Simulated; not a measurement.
# SrCd: two normal modes frozen in

Method: DFT PBEsol, scalar-relativistic, plane waves, PAW.

**1. The system as given**

Symmetry: Pm-3m, No. 221, cubic system. Conventional cell: a = 4.003 Å, b = 4.003 Å, c = 4.003 Å, α = 90.00°, β = 90.00°, γ = 90.00°. Sr (site symmetry m-3m) has 8 Cd at 3.47 Å as nearest neighbours. Cd (site symmetry m-3m) has 8 Sr at 3.47 Å as nearest neighbours.

Coordinates:

```
CELL_PARAMETERS angstrom
4.00300 0.00000 0.00000
0.00000 4.00300 0.00000
0.00000 0.00000 4.00300
ATOMIC_POSITIONS crystal
Sr 0.50000 0.50000 0.50000
Cd 0.00000 0.00000 0.00000
```

Source of the structure: the Crystallography Open Database.

**6. Plan of the scan**

The energy is mapped over two normal modes frozen in (zone-centre modes of the cell shown).

First coordinate, amplitude of mode 4 (105 cm⁻¹), largest displacement: 11 values from −0.137 Å. Second coordinate, amplitude of mode 5 (105 cm⁻¹), largest displacement: 11 values from −0.137 Å.

Nothing else is relaxed (the cell and all other modes fixed). Energies count from the relaxed high-symmetry cell. Points are written as (first, second).

Displacement patterns for an amplitude of 1 (Å):

```tsv
atom	x1	y1	z1	x2	y2	z2
Sr1	1.000	0.000	0.000	0.000	1.000	0.000
Cd2	-0.779	0.000	0.000	0.000	-0.779	0.000
```

(The set-up runs are not shown.)

**7. The run at (−0.082 Å, −0.082 Å)**

Input file input.yaml:

```yaml
crystal:
  lattice:
    - [3.9797981076, 0.0, 0.0]
    - [0.0, 3.9797981076, 0.0]
    - [0.0, 0.0, 3.9797981076]
  atoms:
    - { symbol: Sr, position: [0.4793456859, 0.4793456859, 0.5] }
    - { symbol: Cd, position: [0.0160988044, 0.0160988044, 0.0] }
basis:
  ecutwfc: 420
kpoints:
  mp_grid: { grid: [12, 12, 12] }
hamiltonian:
  xc: pbesol
scf:
  occupations: { method: gaussian, width: 0.15 }
output:
  forces: true
  stress: true
  eigenvalues: true
```

Started as:

```bash
> dft run input.yaml --threads 1 --pin off --max-ram 2048MiB --backend cpu --events-out ev --progress --plain --runs-dir out
```

**Question.** How long does this run take on 1 thread of Intel Xeon Platinum 8488C (Sapphire Rapids), shared host, and how much memory does it need?

About 20 s, with a peak of 0.66 GiB.
